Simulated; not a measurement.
# ScNb3: one candidate structure, part 4 of 4

Aim: relax ScNb3 from this start, A15 type (Pm-3n, No. 223), and see where it ends.

DFT PBE, scalar-relativistic, plane waves, PAW. The steps go on from the part before.

## Step 5: Changed: mp_grid.grid [10, 10, 10], accuracy low, ecutwfc left out

The input, input.yaml:

```yaml
crystal:
  lattice:
    - [5.349138697, 0.0, 0.0]
    - [0.0, 5.349138697, 0.0]
    - [0.0, 0.0, 5.349138697]
  atoms:
    - { symbol: Sc, position: [0.0, 0.0, 0.0] }
    - { symbol: Sc, position: [0.5, 0.5, 0.5] }
    - { symbol: Nb, position: [0.0, 0.5, 0.25] }
    - { symbol: Nb, position: [0.0, 0.5, 0.75] }
    - { symbol: Nb, position: [0.25, 0.0, 0.5] }
    - { symbol: Nb, position: [0.75, 0.0, 0.5] }
    - { symbol: Nb, position: [0.5, 0.75, 0.0] }
    - { symbol: Nb, position: [0.5, 0.25, 0.0] }
kpoints:
  mp_grid: { grid: [10, 10, 10] }
hamiltonian:
  xc: pbe
scf:
  occupations: { method: gaussian, width: 0.1 }
output:
  forces: true
  eigenvalues: true
  stress: true
relax:
  adjacent_minimum: "off"
  f_tol: 0.01
  max_steps: 80
  cell: { stress_tol: 0.05 }
accuracy: low
```

Run with:

```bash
$ dft run input.yaml --threads 1 --pin off --max-ram 2560MiB --backend cpu --events-out ev --progress --plain --runs-dir out
```

Output (excerpt; [...] marks lines left out):

```text
Warning: RAYON_NUM_THREADS=1 ignored (pool sized by the plan → 1); use --threads N
[...]
Pseudopotentials: kind: paw
Pseudopotential: Sc, paw, valence charge 11, recommended cutoff 420 eV (normal), Sc.paw
Pseudopotential: Nb, paw, valence charge 13, recommended cutoff 420 eV (normal), Nb.paw
Functional definition: PBE
[...]
Crystal: 8 atoms, lattice volume = 153.056 Å³
[...]
  atoms:
    - { symbol: Sc, position: [1.125140217356026e-36, 3.527783389835041e-36, 2.2620006453095112e-36] }
    - { symbol: Sc, position: [0.5, 0.5, 0.5] }
    - { symbol: Nb, position: [4.2661566574749334e-36, 0.5, 0.25] }
    - { symbol: Nb, position: [4.0786332879155955e-36, 0.5, 0.75] }
    - { symbol: Nb, position: [0.25, 5.7780638245470935e-36, 0.5] }
    - { symbol: Nb, position: [0.75, -1.2224179653149328e-35, 0.5] }
    - { symbol: Nb, position: [0.5, 0.75, 2.2620006453095112e-36] }
    - { symbol: Nb, position: [0.5, 0.25, 2.2620006453095112e-36] }
```

Wall time 59 s (1 thread of Intel Xeon 6975P-C (Granite Rapids), shared host); peak memory 0.68 GiB.

```
    run     ending  energy change  pressure (GPa)  gap (eV)  force (eV/Å)  cycles  time
 step 4  converged              0             0.0      0.00          0.00       -  46 s
variant  converged  +0.3 meV/atom             0.0      0.00          0.00       -  59 s
```

Changing the k-point mesh and accuracy level leaves the energy as it was (+0.3 meV/atom).

## Step 6: Results

What follows sums up all 4 parts. Changes of volume or cell count from the first structure of part 1.

Formation energies count from the elements, computed with the same settings in runs not shown here.

```
                          quantity                                                                      value
                              cell  a = 5.352 Å, b = 5.352 Å, c = 5.352 Å, α = 90.00°, β = 90.00°, γ = 90.00°
                       space group                                                            Pm-3n (No. 223)
                            volume                                                              19.16 Å³/atom
                   gap on the mesh                                                               none (metal)
formation energy from the elements                                                             +0.188 eV/atom
```

The space group stayed Pm-3n, and from the first guess the volume went from 17.33 to 19.16 Å³/atom. The formation energy of +0.19 eV/atom is positive, so the elements lie lower than this structure; another structure of the compound can lie lower.
